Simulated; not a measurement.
# SbC: a trial structure relaxed, part 4 of 4

Where does SbC go from the start given, DyNi type (Pnma, No. 62)?

DFT PBE, scalar-relativistic, plane waves, PAW. The steps go on from the part before.

**5. Full relaxation (candidate A)**

input.yaml

```yaml
crystal:
  lattice:
    - [6.8040508066, 0.0, 0.0]
    - [0.0, 3.3979262569, 0.0]
    - [0.0, 0.0, 5.5994815955]
  atoms:
    - { symbol: Sb, position: [0.1325748419, 0.25, 0.2651109049] }
    - { symbol: Sb, position: [0.3674251581, 0.75, 0.7651109049] }
    - { symbol: Sb, position: [0.6325748419, 0.25, 0.2348890951] }
    - { symbol: Sb, position: [0.8674251581, 0.75, 0.7348890951] }
    - { symbol: C, position: [0.1700010892, 0.25, 0.6560222712] }
    - { symbol: C, position: [0.3299989108, 0.75, 0.1560222712] }
    - { symbol: C, position: [0.6700010892, 0.25, 0.8439777288] }
    - { symbol: C, position: [0.8299989108, 0.75, 0.3439777288] }
basis:
  ecutwfc: 420
kpoints:
  mp_grid: { grid: [6, 12, 8] }
hamiltonian:
  xc: pbe
scf:
  occupations: { method: gaussian, width: 0.1 }
output:
  forces: true
  stress: true
  eigenvalues: true
relax:
  adjacent_minimum: "off"
  f_tol: 0.01
  max_steps: 80
  cell: { stress_tol: 0.05 }
```

The run is started by

```
$ dft run input.yaml --threads 1 --pin off --max-ram 2560MiB --backend cpu --events-out ev --progress --plain --runs-dir out
```

Standard output:

```text
Warning: RAYON_NUM_THREADS=1 ignored (pool sized by the plan → 1); use --threads N
Engine: dft, x86_64-unknown-linux-gnu
Pseudopotentials: kind: paw
Pseudopotential: Sb, paw, valence charge 15, recommended cutoff 420 eV (normal), Sb.paw
Pseudopotential: C, paw, valence charge 4, recommended cutoff 420 eV (normal), C.paw
Functional definition: PBE
  parameter kappa = 0.804
  parameter beta = 0.06672455060314922
  exchange = pbe_x(kappa = kappa, mu = beta*pi^2/3)
  correlation = pbe_c(beta = beta)
Crystal: 8 atoms, lattice volume = 129.458 Å³
Basis set: ecut = 420 eV, 2535 PW (Γ), exchange–correlation on 96×48×80 points (8 copies of the dense FFT grid, shifted against one another)
Bands: 46, of which v1, the nominal top of the filled ones, is band 38 counted from 1 (37 counted from 0)
Symmetry: 8 space group operations
Space group: Pnma (ITA 62), of the structure as read, at distance tolerance 5.1e-5 Å
k-points: 140 of 576
Non-local potential: Sb, projectors of the file, l = 0: 2, l = 1: 2, l = 2: 2, l = 3: 2
Non-local potential: C, projectors of the file, l = 0: 2, l = 1: 2, l = 2: 1
PAW form: soft (Blöchl's): semilocal exchange-correlation on the pseudo side does not see the compensation charge
PAW one-centre angular grid: Sb, 590 points (default); XC on 64 Gauss nodes
PAW one-centre angular grid: C, 110 points (default); XC on 64 Gauss nodes
Initial density: superposition of atomic densities (neutral atoms: chi_scale 0, normalization atom), corrected by the library's trained network
Initial wavefunctions: pseudopotential atomic-orbital guess
Functional: x = pbe(κ = 0.804, μ = 0.2195149727645171), c = pbe(β = 0.06672455060314922)
SCF iter   1: F=—  HF=-26930.270954 eV  |F-HF|=—  |Δ(HF+E_count)|=         —  Δρ=4.88e-3  dr2=3.47e-2  ethr=1.77e-3  ⟨swp⟩=6.7  Hψ=26217  notcnv=0  defer=8
preconditioner: auto → Kerker (q_TF=auto, 2.497 Å⁻¹)  [metal: Δε(μ)=0.001 eV  Ē_g=9.017 eV  σ=0.100 eV  W_gap=0.01  n_scr=38 (ndim 8)  ℏωp=19.6 eV  f_vac=0.000  D(μ)=2.83/eV (n_scr^D=12)]
SCF iter   2: F=—  HF=-26930.262872 eV  |F-HF|=—  |Δ(HF+E_count)|=   8.08e-3  Δρ=2.10e-3  dr2=5.06e-3  ethr=4.57e-5  ⟨swp⟩=2.5  Hψ=9845  notcnv=0  defer=22
SCF iter   3: F=—  HF=-26930.262529 eV  |F-HF|=—  |Δ(HF+E_count)|=   3.42e-4  Δρ=7.69e-4  dr2=7.05e-4  ethr=6.66e-6  ⟨swp⟩=2.3  Hψ=8093  notcnv=0  defer=22
SCF iter   4: F=—  HF=-26930.262593 eV  |F-HF|=—  |Δ(HF+E_count)|=   6.38e-5  Δρ=1.95e-4  dr2=6.10e-5  ethr=9.27e-7  ⟨swp⟩=2.1  Hψ=7989  notcnv=0  defer=22
SCF iter   5: F=—  HF=-26930.262616 eV  |F-HF|=—  |Δ(HF+E_count)|=   2.26e-5  Δρ=5.85e-5  dr2=5.74e-6  ethr=8.03e-8  ⟨swp⟩=2.2  Hψ=8273  notcnv=0  defer=22
SCF iter   6: F=—  HF=-26930.262617 eV  |F-HF|=—  |Δ(HF+E_count)|=   1.19e-6  Δρ=1.33e-5  dr2=4.15e-7  ethr=7.55e-9  ⟨swp⟩=2.0  Hψ=8305  notcnv=0  defer=22
SCF iter   7: F=-26930.262617 eV  HF=-26930.262617 eV  |F-HF|=1.72e-9  |Δ(HF+E_count)|=   6.05e-8  Δρ=3.61e-6  dr2=2.18e-8  ethr=1.32e-10  ⟨swp⟩=10.1  Hψ=26845  notcnv=0
SCF 1 converged in 7 iterations: F = -26930.262617 eV  dr2 = 2.18e-8
relax step   1: F+E_penalty+E_count = -26930.26261697 eV  Δ(F+E_penalty+E_count) = +0.000e0 eV  max|allowed force component| = 4.888e-2 eV/Å  Δτ_max = 0.0000 Å  P = -0.260 GPa  Ω = 129.458 Å³  (7 SCF iters, dr2 threshold 1.00e-7 eV, accepted)
Crystal: 8 atoms, lattice volume = 128.321 Å³
Basis set: ecut = 420 eV, 2523 PW (Γ), exchange–correlation on 96×48×80 points (8 copies of the dense FFT grid, shifted against one another)
Initial density: handed on by an earlier stage of this run
Initial wavefunctions: those handed on with the density
iter 1 solved again at ethr=5.49e-6 eV; its pass at ethr=3.10e-3 eV (dr2=4.17e-3 eV) is discarded
SCF iter   1: F=—  HF=-26930.266744 eV  |F-HF|=—  |Δ(HF+E_count)|=         —  Δρ=1.84e-3  dr2=4.48e-3  ethr=5.49e-6  ⟨swp⟩=1.7  Hψ=30033  notcnv=0
preconditioner: auto → Kerker (q_TF=auto, 2.500 Å⁻¹)  [metal: Δε(μ)=0.011 eV  Ē_g=9.066 eV  σ=0.100 eV  W_gap=0.06  n_scr=38 (ndim 8)  ℏωp=19.7 eV  f_vac=0.000  D(μ)=2.75/eV (n_scr^D=12)]
SCF iter   2: F=—  HF=-26930.265956 eV  |F-HF|=—  |Δ(HF+E_count)|=   7.88e-4  Δρ=9.91e-4  dr2=1.26e-3  ethr=5.49e-6  ⟨swp⟩=2.1  Hψ=7569  notcnv=0
SCF iter   3: F=—  HF=-26930.265698 eV  |F-HF|=—  |Δ(HF+E_count)|=   2.58e-4  Δρ=2.33e-4  dr2=1.01e-4  ethr=1.66e-6  ⟨swp⟩=2.0  Hψ=8050  notcnv=0
SCF iter   4: F=—  HF=-26930.265710 eV  |F-HF|=—  |Δ(HF+E_count)|=   1.19e-5  Δρ=6.34e-5  dr2=5.46e-6  ethr=1.32e-7  ⟨swp⟩=2.0  Hψ=8669  notcnv=0
SCF iter   5: F=-26930.265710 eV  HF=-26930.265710 eV  |F-HF|=7.89e-8  |Δ(HF+E_count)|=   5.58e-7  Δρ=1.46e-5  dr2=3.91e-7  ethr=9.06e-10  ⟨swp⟩=7.2  Hψ=27245  notcnv=0
SCF 2 converged in 5 iterations: F = -26930.265710 eV  dr2 = 3.91e-7
relax step   2: F+E_penalty+E_count = -26930.26571017 eV  Δ(F+E_penalty+E_count) = -3.093e-3 eV  max|allowed force component| = 6.324e-2 eV/Å  Δτ_max = 0.0158 Å  P = +0.290 GPa  Ω = 128.321 Å³  energy of the carried Pulay correction = +1.395e-3 eV  (5 SCF iters, dr2 threshold 6.89e-7 eV, accepted)
Crystal: 8 atoms, lattice volume = 128.370 Å³
Basis set: ecut = 420 eV, 2531 PW (Γ), exchange–correlation on 96×48×80 points (8 copies of the dense FFT grid, shifted against one another)
iter 1 solved again at ethr=6.62e-7 eV; its pass at ethr=3.10e-3 eV (dr2=5.03e-4 eV) is discarded
SCF iter   1: F=—  HF=-26930.268968 eV  |F-HF|=—  |Δ(HF+E_count)|=         —  Δρ=7.84e-4  dr2=5.78e-4  ethr=6.62e-7  ⟨swp⟩=2.8  Hψ=29726  notcnv=0
preconditioner: auto → Kerker (q_TF=auto, 2.500 Å⁻¹)  [metal: Δε(μ)=0.019 eV  Ē_g=9.053 eV  σ=0.100 eV  W_gap=0.10  n_scr=38 (ndim 8)  ℏωp=19.7 eV  f_vac=0.000  D(μ)=2.78/eV (n_scr^D=12)]
SCF iter   2: F=—  HF=-26930.268900 eV  |F-HF|=—  |Δ(HF+E_count)|=   6.79e-5  Δρ=4.15e-4  dr2=1.51e-4  ethr=6.62e-7  ⟨swp⟩=2.1  Hψ=7636  notcnv=0
SCF iter   3: F=—  HF=-26930.268881 eV  |F-HF|=—  |Δ(HF+E_count)|=   1.94e-5  Δρ=1.02e-4  dr2=1.24e-5  ethr=1.99e-7  ⟨swp⟩=2.3  Hψ=8000  notcnv=0
SCF iter   4: F=-26930.268880 eV  HF=-26930.268880 eV  |F-HF|=1.56e-9  |Δ(HF+E_count)|=   8.71e-7  Δρ=2.24e-5  dr2=6.71e-7  ethr=1.05e-9  ⟨swp⟩=5.5  Hψ=27637  notcnv=0
SCF 3 converged in 4 iterations: F = -26930.268880 eV  dr2 = 6.71e-7
relax step   3: F+E_penalty+E_count = -26930.26887968 eV  Δ(F+E_penalty+E_count) = -3.170e-3 eV  max|allowed force component| = 4.405e-2 eV/Å  Δτ_max = 0.0078 Å  P = +0.049 GPa  Ω = 128.370 Å³  energy of the carried Pulay correction = +1.335e-3 eV  (4 SCF iters, dr2 threshold 8.00e-7 eV, accepted)
[... 10 lines left out ...]
relax step   4: F+E_penalty+E_count = -26930.27119106 eV  Δ(F+E_penalty+E_count) = -2.311e-3 eV  max|allowed force component| = 1.786e-2 eV/Å  Δτ_max = 0.0135 Å  P = +0.021 GPa  Ω = 127.973 Å³  energy of the carried Pulay correction = +1.826e-3 eV  (6 SCF iters, dr2 threshold 1.21e-7 eV, accepted)
[... 9 lines left out ...]
relax step   5: F+E_penalty+E_count = -26930.27155506 eV  Δ(F+E_penalty+E_count) = -3.640e-4 eV  max|allowed force component| = 4.247e-2 eV/Å  Δτ_max = 0.0184 Å  P = -0.131 GPa  Ω = 127.366 Å³  energy of the carried Pulay correction = +2.577e-3 eV  (5 SCF iters, dr2 threshold 1.48e-7 eV, rejected (line search))
[... 12 lines left out ...]
relax step   6: F+E_penalty+E_count = -26930.27220119 eV  Δ(F+E_penalty+E_count) = -1.010e-3 eV  max|allowed force component| = 8.052e-3 eV/Å  Δτ_max = 0.0078 Å  P = -0.005 GPa  Ω = 127.641 Å³  energy of the carried Pulay correction = +2.237e-3 eV  (8 SCF iters, accepted)
[... 8 lines left out ...]
relax step   7: F+E_penalty+E_count = -26930.27014421 eV  Δ(F+E_penalty+E_count) = +2.057e-3 eV  max|allowed force component| = 8.150e-3 eV/Å  Δτ_max = 0.0000 Å  P = -0.023 GPa  Ω = 127.641 Å³  stress off target by 5.97e-2 GPa  SCF on the basis re-selected at this cell (its energy is not comparable with the rows above)  (4 SCF iters)
[... 10 lines left out ...]
relax step   8: F+E_penalty+E_count = -26930.27029859 eV  Δ(F+E_penalty+E_count) = -1.544e-4 eV  max|allowed force component| = 2.221e-3 eV/Å  Δτ_max = 0.0044 Å  P = +0.000 GPa  Ω = 127.571 Å³  energy of the carried Pulay correction = +8.454e-5 eV  (5 SCF iters, dr2 threshold 8.91e-9 eV, accepted)
iter 1 solved again at ethr=2.97e-7 eV; its pass at ethr=3.10e-3 eV (dr2=2.26e-4 eV) is discarded
SCF iter   1: F=—  HF=-26930.270203 eV  |F-HF|=—  |Δ(HF+E_count)|=         —  Δρ=4.14e-6  dr2=2.03e-8  ethr=2.97e-7  ⟨swp⟩=3.0  Hψ=40780  notcnv=0
eigensolver tolerance schedule: the retry pair's looser diagonalisation over-reported the residual by 11091.11 of it (diagonalisation noise at an unbounded share of the residual, at the tolerance the schedule requests for it); recorded, not acted on — ethr = c·dr2/N_el stays at c = 1.0e-1
SCF iter   2: F=—  HF=-26930.270210 eV  |F-HF|=—  |Δ(HF+E_count)|=   7.09e-6  Δρ=2.10e-6  dr2=4.95e-9  ethr=2.68e-11  ⟨swp⟩=3.8  Hψ=14428  notcnv=0
SCF iter   3: F=—  HF=-26930.270210 eV  |F-HF|=—  |Δ(HF+E_count)|=   1.31e-9  Δρ=1.30e-6  dr2=2.07e-9  ethr=6.51e-12  ⟨swp⟩=1.1  Hψ=6480  notcnv=0
SCF iter   4: F=—  HF=-26930.270210 eV  |F-HF|=—  |Δ(HF+E_count)|=   1.30e-9  Δρ=4.20e-7  dr2=2.12e-10  ethr=2.72e-12  ⟨swp⟩=2.0  Hψ=8985  notcnv=0
SCF iter   5: F=-26930.270210 eV  HF=-26930.270210 eV  |F-HF|=2.55e-11  |Δ(HF+E_count)|=  1.09e-11  Δρ=1.23e-7  dr2=2.30e-11  ethr=1.00e-12  ⟨swp⟩=6.2  Hψ=23484  notcnv=0
SCF 9 converged in 5 iterations: F = -26930.270210 eV  dr2 = 2.30e-11
relax step   9: F+E_penalty+E_count = -26930.27020968 eV  Δ(F+E_penalty+E_count) = +8.891e-5 eV  max|allowed force component| = 2.214e-3 eV/Å  Δτ_max = 0.0000 Å  P = -0.000 GPa  Ω = 127.571 Å³  stress off target by 1.84e-2 GPa  SCF on the basis re-selected at this cell (its energy is not comparable with the rows above)  (5 SCF iters)
basis re-selected at this cell: Δ(F+E_penalty+E_count) = +8.891e-5 eV, ΔP = -0.000 GPa vs the last step (what re-selecting the basis moved, of the pressure what is left beyond the Pulay correction that the steps carried, after the strain that the cell walked since its last selection, with what the two solves' SCF thresholds leave and, on support functions, any second-order correction that the steps lacked; it is no measure of the basis error at this ecutwfc). This SCF's stress stands 1.84e-2 GPa from its target on what of the cell is left free (relax.cell.stress_tol is 5.00e-2 GPa) and its largest allowed force component is 2.21e-3 eV/Å (relax.f_tol is 1.00e-2 eV/Å): within both
SCF converged after 5 iterations
Free energy (F): -26930.270210 eV
Harris-Foulkes:  -26930.270210 eV  (|F-HF|=2.55e-11)
Internal energy: -26930.256334 eV  (E = F + TS)
E sigma→0 (E₀):  -26930.263272 eV
Entropy (-TS):   -0.013876 eV (-1.734 meV/atom)
Fermi energy:    12.238927 eV
--- Per-component energies (eV) ---
  E_band       = -472.646376
  E_kinetic    = 1166.967243
  E_local      = -5932.446974  (includes V_loc(G=0)·N_el)
  E_nonlocal   = 1564.086126
  E_hartree    = 2679.062590
  E_xc         = -743.094195
  E_vxc        = -619.758580  (∫ρ·V_xc dr)
  E_paw        = -18700.797044  (= ΣΔE_a)
  E_vpaw       = -2009.619290  (= ΣTr[D̂ρ^β])
  E_aug_tail   = 0.000014  (compensation charges beyond the density's cutoff)
  E_ewald      = -6964.034094
  E_smearing   = -0.013876  (= −TS)
  E_closure    = -0.000000  (closes the sum)
  Σ components = -26930.270210   (vs F -26930.270210, Δ=0.00e0)
--- Forces (eV/Å), atoms counted from 1 ---
  atom   1  Sb    -0.00062532     0.00000000     0.00221410
  atom   2  Sb     0.00062532     0.00000000     0.00221410
  atom   3  Sb    -0.00062532    -0.00000000    -0.00221410
  atom   4  Sb     0.00062532     0.00000000    -0.00221410
  atom   5  C      0.00060767     0.00000000    -0.00109985
  atom   6  C     -0.00060767     0.00000000    -0.00109985
  atom   7  C      0.00060767     0.00000000     0.00109985
  atom   8  C     -0.00060767    -0.00000000     0.00109985
  max |Σ_I F_I| component: 2.17e-18 eV/Å
--- Stress (GPa, compression-positive) ---
        0.017873       0.000000      -0.000000
        0.000000      -0.000121       0.000000
       -0.000000       0.000000      -0.018388
  P = ⅓ Tr σ = -0.0002 GPa (-0.002 kbar)
--- Band table (eV; the first three rows and the last of 140) ---
  k-point 0: bands = ["-17.3026", "-17.2900", "-17.2694", "-17.2666", "-17.2600", "-17.2472", "-17.2385", "-17.2358", "-17.2248", "-17.2237", "-17.2233", "-17.2223", "-17.2120", "-17.2089", "-17.2020", "-17.1972", "-17.1944", "-17.1901", "-17.1846", "-17.1802", "-3.0994", "-0.9166", "0.3019", "0.3756", "2.0769", "4.2475", "4.8192", "5.4069", "7.2951", "8.6096", "9.1653", "9.8288", "10.4716", "10.5069", "10.6368", "11.2138", "11.3405", "11.4827", "13.2437", "14.3118", "14.9429", "15.0389", "15.3361", "15.5510", "16.1562", "16.4774"]
  k-point 1: bands = ["-17.3021", "-17.2905", "-17.2694", "-17.2667", "-17.2591", "-17.2472", "-17.2395", "-17.2363", "-17.2257", "-17.2252", "-17.2233", "-17.2215", "-17.2125", "-17.2077", "-17.2002", "-17.1956", "-17.1939", "-17.1899", "-17.1856", "-17.1815", "-3.0347", "-0.8538", "-0.2857", "0.8694", "1.8282", "4.5003", "4.5953", "5.6483", "7.6341", "8.6642", "9.0639", "9.8705", "10.2463", "10.4997", "10.5498", "11.2678", "11.4385", "11.4922", "13.3397", "13.9885", "14.5780", "15.0628", "15.4023", "15.6916", "16.2328", "16.4444"]
  k-point 2: bands = ["-17.3008", "-17.2919", "-17.2693", "-17.2671", "-17.2565", "-17.2471", "-17.2417", "-17.2382", "-17.2301", "-17.2282", "-17.2195", "-17.2194", "-17.2131", "-17.2053", "-17.1982", "-17.1925", "-17.1923", "-17.1897", "-17.1875", "-17.1849", "-2.8418", "-0.9358", "-0.6666", "1.0361", "1.6094", "3.8547", "5.3700", "6.2994", "8.2904", "8.6408", "8.8246", "9.9326", "10.0754", "10.1791", "10.6736", "11.1518", "11.4350", "11.4494", "13.5792", "13.5794", "14.4752", "15.0915", "15.1716", "15.3050", "16.3590", "16.7342"]
  k-point 139: bands = ["-17.2666", "-17.2666", "-17.2666", "-17.2666", "-17.2296", "-17.2296", "-17.2296", "-17.2296", "-17.2211", "-17.2211", "-17.2211", "-17.2211", "-17.2075", "-17.2075", "-17.2075", "-17.2075", "-17.1910", "-17.1910", "-17.1910", "-17.1910", "0.7653", "0.7653", "0.7653", "0.7653", "2.8663", "2.8663", "2.8663", "2.8663", "8.2739", "8.2739", "8.2739", "8.2739", "9.0979", "9.0979", "9.0979", "9.0979", "11.0281", "11.0281", "11.0281", "11.0281", "14.7255", "14.7255", "14.7255", "14.7255", "17.1760", "17.1760"]
--- Relaxed structure (7 steps of the walk, 6 accepted, 2 SCFs on fresh bases) ---
  F+E_penalty+E_count = -26930.27020968 eV   max|allowed force component| = 2.214e-3 eV/Å   (the final SCF, on the basis selected at the relaxed cell)
  cell:  # Å, volume = 127.5712 Å³
    - [6.74082154840716, -4.144594522293907e-33, 3.291086787179323e-18]
    - [-2.0698013708113337e-33, 3.377850118967656, -1.009034304749405e-32]
    - [2.7084424290494914e-18, -1.662799187357029e-32, 5.602725969899998]
  atoms:
    - { symbol: Sb, position: [0.12817174525351252, 0.25, 0.2650857000979956] }
    - { symbol: Sb, position: [0.37182825474648734, 0.75, 0.7650857000979955] }
    - { symbol: Sb, position: [0.6281717452535124, 0.25, 0.23491429990200435] }
    - { symbol: Sb, position: [0.8718282547464874, 0.75, 0.7349142999020043] }
    - { symbol: C, position: [0.16563758406096576, 0.25, 0.656627595987281] }
    - { symbol: C, position: [0.33436241593903415, 0.75, 0.15662759598728118] }
    - { symbol: C, position: [0.6656375840609656, 0.25, 0.843372404012719] }
    - { symbol: C, position: [0.8343624159390343, 0.75, 0.34337240401271873] }
```

Run time: 13 min. Hardware: 1 thread of an x86-64 CPU, shared host; peak memory 0.83 GiB.

Step by step:

| step | E - E(step 1) (eV/cell) | largest force component (eV/Å) | pressure (GPa) | volume (Å³) |
| --- | --- | --- | --- | --- |
| 1 | 0.0000 | 0.0489 | -0.26 | 129.46 |
| 2 | -0.0031 | 0.0632 | 0.29 | 128.32 |
| 3 | -0.0063 | 0.0440 | 0.05 | 128.37 |
| 4 | -0.0086 | 0.0179 | 0.02 | 127.97 |
| 5 | -0.0089 | 0.0425 | -0.13 | 127.37 |
| 6 | -0.0096 | 0.0081 | -0.01 | 127.64 |
| 7 | -0.0075 | 0.0081 | -0.02 | 127.64 |
| 8 | -0.0077 | 0.0022 | 0.00 | 127.57 |
| 9 | -0.0076 | 0.0022 | 0.00 | 127.57 |

Step 1 is the start. Steps 7, 9 each repeat the geometry before them on a plane-wave basis chosen anew, so the energy can jump there without any move. Step 5 was tried and not accepted.

|  | before | after | change |
| --- | --- | --- | --- |
| a (Å) | 6.804 | 6.741 | -0.9 % |
| b (Å) | 3.398 | 3.378 | -0.6 % |
| c (Å) | 5.599 | 5.603 | +0.1 % |
| volume (Å³/atom) | 16.18 | 15.95 | -1.5 % |
| shortest distance (Å) | 2.204 | 2.208 | +0.2 % |
| space group (0.01 Å) | Pnma | Pnma | same |

Forces and stress were held to the start's 8 operations: a distortion of lower symmetry was not tested.

**6. What came out**

What follows sums up all 4 parts.

Formation energies count from the elements, computed with the same settings in runs not shown here.

Rows marked E are candidates relaxed earlier by the same steps.

| candidate | start | space group at the end | atoms | volume (Å³/atom) | energy above the lowest (meV/atom) | gap on the mesh (eV) | formation energy (eV/atom) |
| --- | --- | --- | --- | --- | --- | --- | --- |
| A | DyNi type (Pnma, No. 62) | Pnma | 8 | 15.95 | 0.0 | 0.00 | +1.433 |
| E3 | FeSi (B20) type (P2_13, No. 198) | F-43m | 2 | 18.40 | 83.2 | 0.00 | +1.516 |
| E2 | zinc blende type (F-43m, No. 216) | F-43m | 2 | 18.39 | 83.2 | 0.00 | +1.516 |
| E1 | nickel arsenide type (P6_3/mmc, No. 194) | P6_3/mmc | 4 | 15.12 | 216.1 | 0.00 | +1.649 |

The lowest is A, in Pnma; E3 follows 83 meV/atom higher. Other structures, not tried here, may lie lower. The lowest formation energy here, +1.43 eV/atom, is positive, so the elements lie lower than the structures tried; another structure of the compound can lie lower. Spin-orbit coupling is left out for Sb.
